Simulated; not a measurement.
# EuNb2C2: what a guessed cell relaxes into

The task: take a trial cell of EuNb2C2 to zero force and stress.

Computed with an electronic-structure code (DFT PBE, scalar-relativistic, plane waves, PAW, unless a step's input says otherwise).

### Step 1. The system as given

The structure is hexagonal, space group P6/mmm (No. 191). The conventional cell has a = 3.535 Å, b = 3.535 Å, c = 8.074 Å, α = 90.00°, β = 90.00°, γ = 120.00°. Around Eu (site symmetry 6/mmm) lie 2 Nb at 2.40 Å. Nb (site symmetry 6mm) is surrounded by 1 Eu at 2.40 Å and 6 C at 2.61 Å. C (site symmetry -6m2) is surrounded by 3 C at 2.04 Å and 6 Nb at 2.61 Å.

Structure file:

```cif
data_structure
_symmetry_space_group_name_H-M 'P 1'
_symmetry_Int_Tables_number 1
_cell_length_a 3.5349
_cell_length_b 3.5349
_cell_length_c 8.0740
_cell_angle_alpha 90.000
_cell_angle_beta 90.000
_cell_angle_gamma 120.000
_cell_volume 87.37
loop_
_atom_site_label
_atom_site_type_symbol
_atom_site_fract_x
_atom_site_fract_y
_atom_site_fract_z
_atom_site_occupancy
Eu1 Eu 0.00000 0.00000 0.50000 1
Nb1 Nb 0.00000 0.00000 0.20247 1
Nb2 Nb 0.00000 0.00000 0.79753 1
C1 C 0.33333 0.66667 0.00000 1
C2 C 0.66667 0.33333 0.00000 1
```

The cell is invented: random cell by space group and Wyckoff sites (P6/mmm, No. 191). The dimensions are guesses.

### Step 2. A first look at the guess

The input, input.yaml:

```yaml
crystal:
  lattice:
    - [3.53490972, 0.0, 0.0]
    - [-1.76745486, 3.06132162, 0.0]
    - [0.0, 0.0, 8.07399706]
  atoms:
    - { symbol: Eu, position: [0.0, 0.0, 0.5], spin: 7.0 }
    - { symbol: Nb, position: [0.0, 0.0, 0.20246717] }
    - { symbol: Nb, position: [0.0, 0.0, 0.79753283] }
    - { symbol: C, position: [0.33333333, 0.66666667, 0.0] }
    - { symbol: C, position: [0.66666667, 0.33333333, 0.0] }
basis:
  ecutwfc: 420
kpoints:
  mp_grid: { grid: [6, 6, 2] }
hamiltonian:
  xc: pbe
scf:
  occupations: { method: gaussian, width: 0.1 }
  lower_state_search: "off"
output:
  forces: true
  stress: true
  eigenvalues: true
  populations: true
magnetization:
  spin_polarized: true
```

Launch:

```bash
> dft run input.yaml --threads 1 --pin off --max-ram 2048MiB --backend cpu --events-out ev --progress --plain --runs-dir out
```

The program printed (excerpt; [...] marks lines left out):

```text
Warning: RAYON_NUM_THREADS=1 ignored (pool sized by the plan → 1); use --threads N
Eu: projections on atomic orbitals take those of the free atom [Kr 4d10] 4f7 5s2 5p6 5d0 6s2, of charge +0.00 (hamiltonian.pseudopotentials.projection_atoms); the dataset's partial waves leave at most 1.0e-3 of an orbital's norm unspanned inside its sphere
[...]
Pseudopotentials: kind: paw
Pseudopotential: Eu, paw, valence charge 17, recommended cutoff 420 eV (normal), Eu.paw
Pseudopotential: Nb, paw, valence charge 13, recommended cutoff 420 eV (normal), Nb.paw
Pseudopotential: C, paw, valence charge 4, recommended cutoff 420 eV (normal), C.paw
Functional definition: PBE
[...]
Crystal: 5 atoms, lattice volume = 87.373 Å³
Basis set: ecut = 420 eV, 1677 PW (Γ), exchange–correlation on 48×48×108 points (8 copies of the dense FFT grid, shifted against one another)
Bands: 35, of which v1, the nominal top of the filled ones, is band 26 counted from 1 (25 counted from 0)
Symmetry: 24 space group operations
Space group: P6/mmm (ITA 191), of the structure as read, at distance tolerance 4.4e-5 Å
Magnetic group: BNS 191.233 (UNI 1463), of the structure as read, at distance tolerance 4.4e-5 Å
k-points: 14 of 72
[...]
Starting moments: Σ|m| = 7 μB on 1 of 5 sites
[...]
SCF converged after 18 iterations
Magnetization: 7.6792 μB (29.3396 up, 21.6604 down)
Absolute magnetization: 7.8036 μB (∫|ρ↑−ρ↓|, with the PAW one-centre terms)
Spin contamination: 0.1384 ħ² per cell (⟨S²⟩ above its minimum at these occupations)
Per-site moments (μB) at R_I (Å): [(6.501771063110248, 0.9909401678028101), (0.1886437941521985, 0.9909401678028106), (0.18864379415219684, 0.9909401678028101), (0.01411274106643677, 0.8418634451706238), (0.014112741066436516, 0.8418634451706238)]
Free energy (F): -18364.887535 eV
[...]
E sigma→0 (E₀):  -18364.875888 eV
Entropy (-TS):   -0.023293 eV (-4.659 meV/atom)
Fermi energy:    13.533053 eV
[...]
--- Forces (eV/Å), atoms counted from 1 ---
  atom   1  Eu    -0.00000000    -0.00000000     0.00000000
  atom   2  Nb     0.00000000     0.00000000    -5.69976403
  atom   3  Nb    -0.00000000    -0.00000000     5.69976403
  atom   4  C      0.00000000     0.00000000     0.00000000
  atom   5  C      0.00000000    -0.00000000     0.00000000
[...]
--- Stress (GPa, compression-positive) ---
      -22.554907       0.000000      -0.000000
        0.000000     -22.554907      -0.000000
       -0.000000      -0.000000       2.487818
  P = ⅓ Tr σ = -14.2073 GPa (-142.073 kbar)
--- Band table (eV; the first three rows and the last of 28) ---
[...]
--- Löwdin populations: 5 sites ---
  site symbol       q [e]    m [muB]
     0     Eu     17.4472     7.2335
     1     Nb     12.3826     0.2035
     2     Nb     12.3826     0.2035
     3      C      4.3198     0.0183
     4      C      4.3198     0.0183
  spilling = 0.002902 (of n_electrons = 51.000000)
```

Wall time 8.7 s (1 thread of Arm Neoverse V2, shared host); peak memory 0.39 GiB.

Site by site:

| atom | moment in the atom's sphere (μB) | Löwdin electrons |
| --- | --- | --- |
| Eu1 | 6.50 | 17.45 |
| Nb2 | 0.19 | 12.38 |
| Nb3 | 0.19 | 12.38 |
| C4 | 0.01 | 4.32 |
| C5 | 0.01 | 4.32 |

The probe gives pressure -14.2 GPa, largest force 5.70 eV/Å, gap on this mesh none (metal). A guess like this is first relaxed loosely on the coarse mesh.

### Step 3. Coarse relaxation

input.yaml: that of step 2 with these lines changed.

```diff
@@ -27 +27,6 @@
   spin_polarized: true
+relax:
+  adjacent_minimum: "off"
+  f_tol: 0.04
+  max_steps: 70
+  cell: { stress_tol: 0.4 }
```

Launch:

```bash
> dft run input.yaml --threads 1 --pin off --max-ram 2048MiB --backend cpu --events-out ev --progress --plain --runs-dir out
```

The program printed:

```text
Warning: RAYON_NUM_THREADS=1 ignored (pool sized by the plan → 1); use --threads N
Eu: projections on atomic orbitals take those of the free atom [Kr 4d10] 4f7 5s2 5p6 5d0 6s2, of charge +0.00 (hamiltonian.pseudopotentials.projection_atoms); the dataset's partial waves leave at most 1.0e-3 of an orbital's norm unspanned inside its sphere
Engine: dft, aarch64-unknown-linux-gnu
[... 5 set-up lines as earlier in the session ...]
  parameter kappa = 0.804
  parameter beta = 0.06672455060314922
  exchange = pbe_x(kappa = kappa, mu = beta*pi^2/3)
  correlation = pbe_c(beta = beta)
Crystal: 5 atoms, lattice volume = 87.373 Å³
Basis set: ecut = 420 eV, 1677 PW (Γ), exchange–correlation on 48×48×108 points (8 copies of the dense FFT grid, shifted against one another)
Bands: 35, of which v1, the nominal top of the filled ones, is band 26 counted from 1 (25 counted from 0)
[... 2 set-up lines as earlier in the session ...]
Magnetic group: BNS 191.233 (UNI 1463), of the structure as read, at distance tolerance 4.4e-5 Å
k-points: 14 of 72
Non-local potential: Eu, projectors of the file, l = 0: 3, l = 1: 2, l = 2: 2, l = 3: 3
Non-local potential: Nb, projectors of the file, l = 0: 3, l = 1: 2, l = 2: 2, l = 3: 1
Non-local potential: C, projectors of the file, l = 0: 2, l = 1: 2, l = 2: 1
PAW form: soft (Blöchl's): semilocal exchange-correlation on the pseudo side does not see the compensation charge
PAW one-centre angular grid: Eu, 590 points (default); XC on 64 Gauss nodes
PAW one-centre angular grid: Nb, 590 points (default); XC on 64 Gauss nodes
PAW one-centre angular grid: C, 110 points (default); XC on 64 Gauss nodes
Initial density: superposition of atomic densities (chi_scale 0.1, normalization cell, long waves kept (reshape's long-wave potential 0.25 eV rms))
Starting moments: Σ|m| = 7 μB on 1 of 5 sites
Initial wavefunctions: pseudopotential atomic-orbital guess
Functional: x = pbe(κ = 0.804, μ = 0.2195149727645171), c = pbe(β = 0.06672455060314922)
SCF iter   1: F=—  HF=-18365.996939 eV  |F-HF|=—  |Δ(HF+E_count)|=         —  Δρ=1.91e-1 (↑1.91e-1 ↓1.58e-1)  dr2=4.04e1  dr2_m=2.30e1  M=7.863 μB ∫|m|=8.116 μB  β_m=1.00  ethr=3.10e-3  ⟨swp⟩=5.6  Hψ=3678  notcnv=0
preconditioner: auto → Kerker (q_TF=auto, 2.494 Å⁻¹)  [metal: Δε(μ)=0.033 eV  Ē_g=8.070 eV  σ=0.100 eV  W_gap=0.18  n_scr=24 (ndim 8)  ℏωp=22.8 eV  f_vac=0.000  D(μ)=3.66/eV (n_scr^D=36)]
spin=Collinear: Kerker preconditioning applied to the charge; magnetization (m = ρ↑ − ρ↓) channel mixes plain (no charge-response kernel on spin).
SCF iter   2: F=—  HF=-18358.331372 eV  |F-HF|=—  |Δ(HF+E_count)|=    7.67e0  Δρ=5.54e-2 (↑5.54e-2 ↓3.76e-2)  dr2=9.15e0  dr2_m=1.51e-1  M=6.977 μB ∫|m|=7.187 μB  β_m=0.30  ethr=3.10e-3  ⟨swp⟩=3.2  Hψ=2494  notcnv=0  defer=90
SCF iter   3: F=—  HF=-18361.807644 eV  |F-HF|=—  |Δ(HF+E_count)|=    3.48e0  Δρ=6.97e-2 (↑6.97e-2 ↓2.00e-2)  dr2=1.36e1  dr2_m=1.03e0  M=7.846 μB ∫|m|=7.960 μB  β_m=1.00  ethr=3.10e-3  ⟨swp⟩=3.3  Hψ=2620  notcnv=0  defer=52
SCF iter   4: F=—  HF=-18363.365197 eV  |F-HF|=—  |Δ(HF+E_count)|=    1.56e0  Δρ=3.42e-2 (↑3.42e-2 ↓7.84e-3)  dr2=9.02e-1  dr2_m=2.89e-1  M=7.722 μB ∫|m|=7.829 μB  β_m=1.00  ethr=3.10e-3  ⟨swp⟩=3.7  Hψ=2506  notcnv=0  defer=82
SCF iter   5: F=—  HF=-18363.901120 eV  |F-HF|=—  |Δ(HF+E_count)|=   5.36e-1  Δρ=4.14e-2 (↑4.14e-2 ↓4.92e-3)  dr2=2.24e0  dr2_m=3.34e-1  M=7.283 μB ∫|m|=7.418 μB  β_m=0.30  ethr=1.77e-3  ⟨swp⟩=3.5  Hψ=1860  notcnv=0  defer=86
SCF iter   6: F=—  HF=-18364.412150 eV  |F-HF|=—  |Δ(HF+E_count)|=   5.11e-1  Δρ=2.54e-2 (↑2.54e-2 ↓4.03e-3)  dr2=8.16e-1  dr2_m=1.46e-1  M=7.780 μB ∫|m|=7.888 μB  β_m=1.00  ethr=1.77e-3  ⟨swp⟩=2.8  Hψ=1759  notcnv=0  defer=88
SCF iter   7: F=—  HF=-18364.613187 eV  |F-HF|=—  |Δ(HF+E_count)|=   2.01e-1  Δρ=2.09e-3 (↑1.78e-3 ↓2.09e-3)  dr2=2.17e-3  dr2_m=2.37e-3  M=7.651 μB ∫|m|=7.771 μB  β_m=0.30  ethr=1.60e-3  ⟨swp⟩=2.6  Hψ=1367  notcnv=0  defer=86
SCF iter   8: F=—  HF=-18364.751773 eV  |F-HF|=—  |Δ(HF+E_count)|=   1.39e-1  Δρ=1.63e-3 (↑1.54e-3 ↓1.63e-3)  dr2=1.72e-3  dr2_m=1.73e-3  M=7.649 μB ∫|m|=7.771 μB  β_m=0.30  ethr=4.25e-6  ⟨swp⟩=2.5  Hψ=1730  notcnv=0  defer=86
Mixer restart at iter 8: flushing history
spin-set hold released at iteration 8 (site moments contracting): the magnetisation degrees of freedom join the quasi-Newton model from the next iteration; the mixer history was flushed
SCF iter   9: F=—  HF=-18364.819733 eV  |F-HF|=—  |Δ(HF+E_count)|=   6.80e-2  Δρ=1.44e-3 (↑1.10e-3 ↓1.44e-3)  dr2=1.80e-3  dr2_m=8.00e-4  M=7.664 μB ∫|m|=7.785 μB  β_m=0.65  ethr=3.36e-6  ⟨swp⟩=2.0  Hψ=1561  notcnv=0  defer=86
SCF iter  10: F=—  HF=-18364.922149 eV  |F-HF|=—  |Δ(HF+E_count)|=   1.02e-1  Δρ=2.47e-2 (↑2.47e-2 ↓1.79e-3)  dr2=7.02e-1  dr2_m=1.22e-1  M=7.486 μB ∫|m|=7.619 μB  β_m=0.38  ethr=3.36e-6  ⟨swp⟩=3.3  Hψ=2138  notcnv=0  defer=86  recentre
SCF iter  11: F=—  HF=-18364.887837 eV  |F-HF|=—  |Δ(HF+E_count)|=   3.43e-2  Δρ=1.12e-3 (↑1.12e-3 ↓5.78e-4)  dr2=5.62e-4  dr2_m=5.52e-4  M=7.664 μB ∫|m|=7.788 μB  β_m=0.65  ethr=3.36e-6  ⟨swp⟩=3.0  Hψ=2035  notcnv=0  defer=84
SCF iter  12: F=—  HF=-18364.888184 eV  |F-HF|=—  |Δ(HF+E_count)|=   3.46e-4  Δρ=1.69e-3 (↑1.69e-3 ↓2.16e-4)  dr2=2.73e-3  dr2_m=6.83e-4  M=7.660 μB ∫|m|=7.785 μB  β_m=0.83  ethr=1.10e-6  ⟨swp⟩=1.8  Hψ=1315  notcnv=0  defer=84  recentre
SCF iter  13: F=—  HF=-18364.888079 eV  |F-HF|=—  |Δ(HF+E_count)|=   1.05e-4  Δρ=3.28e-4 (↑3.28e-4 ↓4.29e-5)  dr2=1.30e-4  dr2_m=2.35e-5  M=7.673 μB ∫|m|=7.798 μB  β_m=0.91  ethr=1.10e-6  ⟨swp⟩=2.0  Hψ=1184  notcnv=0  defer=84
SCF iter  14: F=—  HF=-18364.888072 eV  |F-HF|=—  |Δ(HF+E_count)|=   6.65e-6  Δρ=2.04e-4 (↑2.04e-4 ↓1.91e-5)  dr2=5.47e-5  dr2_m=7.90e-6  M=7.676 μB ∫|m|=7.800 μB  β_m=0.80  ethr=2.54e-7  ⟨swp⟩=1.2  Hψ=926  notcnv=0  defer=81
SCF iter  15: F=—  HF=-18364.887535 eV  |F-HF|=—  |Δ(HF+E_count)|=   5.37e-4  Δρ=1.68e-5 (↑1.68e-5 ↓1.20e-5)  dr2=3.07e-7  dr2_m=8.45e-8  M=7.678 μB ∫|m|=7.803 μB  β_m=0.90  ethr=1.07e-7  ⟨swp⟩=2.0  Hψ=1341  notcnv=0  defer=81
SCF iter  16: F=—  HF=-18364.887535 eV  |F-HF|=—  |Δ(HF+E_count)|=   2.07e-7  Δρ=1.43e-5 (↑1.43e-5 ↓7.36e-6)  dr2=4.59e-7  dr2_m=4.05e-8  M=7.679 μB ∫|m|=7.803 μB  β_m=0.90  ethr=1.96e-10  ⟨swp⟩=11.8  Hψ=5580  notcnv=0
SCF iter  17: F=—  HF=-18364.887535 eV  |F-HF|=—  |Δ(HF+E_count)|=   3.19e-9  Δρ=1.61e-5 (↑1.61e-5 ↓2.77e-6)  dr2=4.14e-7  dr2_m=5.04e-8  M=7.679 μB ∫|m|=7.803 μB  β_m=0.70  ethr=6.02e-10  ⟨swp⟩=2.2  Hψ=1252  notcnv=0
SCF iter  18: F=-18364.887535 eV  HF=-18364.887535 eV  |F-HF|=1.48e-8  |Δ(HF+E_count)|=   2.65e-8  Δρ=3.16e-6 (↑3.16e-6 ↓1.41e-6)  dr2=1.44e-8  dr2_m=2.70e-9  M=7.679 μB ∫|m|=7.803 μB  ethr=1.96e-10  ⟨swp⟩=3.3  Hψ=3253  notcnv=0
SCF 1 converged in 18 iterations: F = -18364.887535 eV  dr2 = 1.44e-8
relax step   1: F+E_penalty+E_count = -18364.88753492 eV  Δ(F+E_penalty+E_count) = +0.000e0 eV  max|allowed force component| = 5.700e0 eV/Å  Δτ_max = 0.0000 Å  P = -14.207 GPa  Ω = 87.373 Å³  (18 SCF iters, dr2 threshold 1.00e-7 eV, accepted)
[... from here on, the SCF cycles and remarks between the steps are left out ...]
relax step   2: F+E_penalty+E_count = -18367.32622693 eV  Δ(F+E_penalty+E_count) = -2.439e0 eV  max|allowed force component| = 3.817e0 eV/Å  Δτ_max = 0.1949 Å  P = -8.999 GPa  Ω = 81.994 Å³  energy of the carried Pulay correction = +4.321e-3 eV  (12 SCF iters, dr2 threshold 5.00e-7 eV, accepted)
relax step   3: F+E_penalty+E_count = -18368.58705599 eV  Δ(F+E_penalty+E_count) = -1.261e0 eV  max|allowed force component| = 1.303e-2 eV/Å  Δτ_max = 0.1947 Å  P = +5.225 GPa  Ω = 78.573 Å³  energy of the carried Pulay correction = +7.217e-3 eV  (13 SCF iters, dr2 threshold 5.00e-7 eV, accepted)
relax step   4: F+E_penalty+E_count = -18368.94563299 eV  Δ(F+E_penalty+E_count) = -3.586e-1 eV  max|allowed force component| = 6.647e-1 eV/Å  Δτ_max = 0.0234 Å  P = +1.146 GPa  Ω = 81.182 Å³  energy of the carried Pulay correction = +4.998e-3 eV  (9 SCF iters, dr2 threshold 5.00e-7 eV, accepted)
relax step   5: F+E_penalty+E_count = -18369.02152552 eV  Δ(F+E_penalty+E_count) = -7.589e-2 eV  max|allowed force component| = 1.494e0 eV/Å  Δτ_max = 0.0881 Å  P = +3.870 GPa  Ω = 83.793 Å³  energy of the carried Pulay correction = +2.846e-3 eV  (14 SCF iters, dr2 threshold 5.00e-7 eV, accepted)
relax step   6: F+E_penalty+E_count = -18369.07474112 eV  Δ(F+E_penalty+E_count) = -5.322e-2 eV  max|allowed force component| = 2.599e-1 eV/Å  Δτ_max = 0.0339 Å  P = -0.435 GPa  Ω = 84.358 Å³  energy of the carried Pulay correction = +2.389e-3 eV  (11 SCF iters, dr2 threshold 5.00e-7 eV, accepted)
relax step   7: F+E_penalty+E_count = -18369.07731975 eV  Δ(F+E_penalty+E_count) = -2.579e-3 eV  max|allowed force component| = 2.229e-2 eV/Å  Δτ_max = 0.0043 Å  P = +0.114 GPa  Ω = 84.279 Å³  energy of the carried Pulay correction = +2.453e-3 eV  (8 SCF iters, dr2 threshold 5.00e-7 eV, accepted)
relax step   8: F+E_penalty+E_count = -18369.08708120 eV  Δ(F+E_penalty+E_count) = -9.761e-3 eV  max|allowed force component| = 2.060e-2 eV/Å  Δτ_max = 0.0000 Å  P = +0.246 GPa  Ω = 84.279 Å³  stress off target by 6.24e-1 GPa  SCF on the basis re-selected at this cell (its energy is not comparable with the rows above)  (7 SCF iters)
relax step   9: F+E_penalty+E_count = -18369.08730311 eV  Δ(F+E_penalty+E_count) = -2.219e-4 eV  max|allowed force component| = 3.842e-3 eV/Å  Δτ_max = 0.0019 Å  P = +0.038 GPa  Ω = 84.497 Å³  energy of the carried Pulay correction = -2.205e-4 eV  (6 SCF iters, dr2 threshold 5.00e-7 eV, accepted)
relax step  10: F+E_penalty+E_count = -18369.08744449 eV  Δ(F+E_penalty+E_count) = -1.414e-4 eV  max|allowed force component| = 3.659e-3 eV/Å  Δτ_max = 0.0000 Å  P = +0.041 GPa  Ω = 84.497 Å³  stress off target by 6.51e-2 GPa  SCF on the basis re-selected at this cell (its energy is not comparable with the rows above)  (5 SCF iters)
basis re-selected at this cell: Δ(F+E_penalty+E_count) = -1.414e-4 eV, ΔP = +0.003 GPa vs the last step (what re-selecting the basis moved, of the pressure what is left beyond the Pulay correction that the steps carried, after the strain that the cell walked since its last selection, with what the two solves' SCF thresholds leave and, on support functions, any second-order correction that the steps lacked; it is no measure of the basis error at this ecutwfc). This SCF's stress stands 6.51e-2 GPa from its target on what of the cell is left free (relax.cell.stress_tol is 4.00e-1 GPa) and its largest allowed force component is 3.66e-3 eV/Å (relax.f_tol is 4.00e-2 eV/Å): within both
SCF converged after 5 iterations
Magnetization: 7.4971 μB (29.2485 up, 21.7515 down)
Absolute magnetization: 7.6711 μB (∫|ρ↑−ρ↓|, with the PAW one-centre terms)
Spin contamination: 0.0790 ħ² per cell (⟨S²⟩ above its minimum at these occupations)
Per-site moments (μB) at R_I (Å): [(7.079755035091372, 1.3232851350378176), (-0.017588244319989222, 0.9486717317506853), (-0.01758824431998964, 0.9486717317506859), (0.005094309283698389, 0.7838479921775846), (0.005094309283698519, 0.7838479921775846)]
Free energy (F): -18369.087444 eV
Harris-Foulkes:  -18369.087444 eV  (|F-HF|=8.32e-9)
Internal energy: -18369.072423 eV  (E = F + TS)
E sigma→0 (E₀):  -18369.079934 eV
Entropy (-TS):   -0.015021 eV (-3.004 meV/atom)
Fermi energy:    14.303786 eV
--- Per-component energies (eV) ---
  E_band       = -171.899972
  E_kinetic    = 1321.046792
  E_local      = -4209.865257  (includes V_loc(G=0)·N_el)
  E_nonlocal   = 757.219541
  E_hartree    = 1576.282419
  E_xc         = -627.034581
  E_vxc        = -751.542087  (∫ρ·V_xc dr)
  E_paw        = -12726.659859  (= ΣΔE_a)
  E_vpaw       = -441.324421  (= ΣTr[D̂ρ^β])
  E_aug_tail   = 0.000037  (compensation charges beyond the density's cutoff)
  E_ewald      = -4460.061515
  E_smearing   = -0.015021  (= −TS)
  E_closure    = -0.000000  (closes the sum)
  Σ components = -18369.087444   (vs F -18369.087444, Δ=0.00e0)
--- Forces (eV/Å), atoms counted from 1 ---
  atom   1  Eu     0.00000000    -0.00000000     0.00000000
  atom   2  Nb    -0.00000000     0.00000000    -0.00365927
  atom   3  Nb     0.00000000    -0.00000000     0.00365927
  atom   4  C      0.00000000     0.00000000     0.00000000
  atom   5  C      0.00000000    -0.00000000    -0.00000000
  max |Σ_I F_I| component: 1.72e-26 eV/Å
--- Stress (GPa, compression-positive) ---
        0.029307       0.000000       0.000000
        0.000000       0.029307      -0.000000
        0.000000      -0.000000       0.065103
  P = ⅓ Tr σ = 0.0412 GPa (0.412 kbar)
--- Band table (eV; the first three rows and the last of 28) ---
  k-point 0 ↑: bands = ["-41.2266", "-41.0630", "-27.2026", "-17.9124", "-17.1694", "-17.1694", "-17.0134", "-17.0134", "-16.7318", "-5.9245", "-5.2702", "-5.2702", "-1.6086", "6.6080", "7.5912", "7.5912", "10.4083", "10.5566", "11.3475", "11.3475", "11.4489", "13.0965", "13.4018", "13.6282", "13.7312", "13.7517", "13.7517", "13.8753", "13.8753", "13.9664", "13.9805", "13.9805", "15.5098", "16.4891", "16.4891"]
[... 3 lines left out ...]
--- Relaxed structure (8 steps of the walk, 8 accepted, 2 SCFs on fresh bases) ---
  F+E_penalty+E_count = -18369.08744449 eV   max|allowed force component| = 3.659e-3 eV/Å   (the final SCF, on the basis selected at the relaxed cell)
  cell:  # Å, volume = 84.4969 Å³
    - [3.291307994818008, -1.636523497161346e-33, 1.0228271857258412e-33]
    - [-1.645653997409004, 2.8503563351912167, -4.228341602109284e-34]
    - [2.33621346550471e-33, 2.3362134655047094e-34, 9.006853981346962]
  atoms:
    - { symbol: Eu, position: [2.22155288824083e-33, 1.0170727323463033e-34, 0.5] }
    - { symbol: Nb, position: [-1.7107782905646341e-34, -1.3421165952611008e-34, 0.14383080147944197] }
    - { symbol: Nb, position: [1.8660459925738317e-35, 1.2267784503558504e-34, 0.8561691985205578] }
    - { symbol: C, position: [0.3333333333333333, 0.6666666666666666, 7.73471239475099e-19] }
    - { symbol: C, position: [0.6666666666666666, 0.3333333333333333, 7.734712394750989e-19] }
--- Löwdin populations: 5 sites ---
  site symbol       q [e]    m [muB]
     0     Eu     17.1979     7.5745
     1     Nb     12.5072    -0.0456
     2     Nb     12.5072    -0.0456
     3      C      4.2994     0.0062
     4      C      4.2994     0.0062
  spilling = 0.003701 (of n_electrons = 51.000000)
```

Run time: 58 s. Hardware: 1 thread of Arm Neoverse V2, shared host; peak memory 0.42 GiB.

Step by step:

| step | E - E(step 1) (eV/cell) | largest force component (eV/Å) | pressure (GPa) | volume (Å³) |
| --- | --- | --- | --- | --- |
| 1 | 0.0000 | 5.6998 | -14.21 | 87.37 |
| 2 | -2.4387 | 3.8169 | -9.00 | 81.99 |
| 3 | -3.6995 | 0.0130 | 5.23 | 78.57 |
| 4 | -4.0581 | 0.6647 | 1.15 | 81.18 |
| 5 | -4.1340 | 1.4941 | 3.87 | 83.79 |
| 6 | -4.1872 | 0.2599 | -0.44 | 84.36 |
| 7 | -4.1898 | 0.0223 | 0.11 | 84.28 |
| 8 | -4.1995 | 0.0206 | 0.25 | 84.28 |
| 9 | -4.1998 | 0.0038 | 0.04 | 84.50 |
| 10 | -4.1999 | 0.0037 | 0.04 | 84.50 |

Step 1 is the start. Steps 8, 10 each repeat the geometry before them on a plane-wave basis chosen anew, so the energy can jump there without any move.

|  | before | after | change |
| --- | --- | --- | --- |
| a (Å) | 3.535 | 3.291 | -6.9 % |
| b (Å) | 3.535 | 3.291 | -6.9 % |
| c (Å) | 8.074 | 9.007 | +11.6 % |
| volume (Å³/atom) | 17.47 | 16.90 | -3.3 % |
| shortest distance (Å) | 2.041 | 1.900 | -6.9 % |
| space group (0.01 Å) | P6/mmm | P6/mmm | same |

Forces and stress were held to the start's 24 operations: a distortion of lower symmetry was not tested.

By site:

| atom | moment in the atom's sphere (μB) | Löwdin electrons |
| --- | --- | --- |
| Eu1 | 7.08 | 17.20 |
| Nb2 | -0.02 | 12.51 |
| Nb3 | -0.02 | 12.51 |
| C4 | 0.01 | 4.30 |
| C5 | 0.01 | 4.30 |

The Löwdin counts miss 0.19 of the 51 electrons, which the atomic orbitals do not span, so they are no charges.

[end of part 1 of 2]
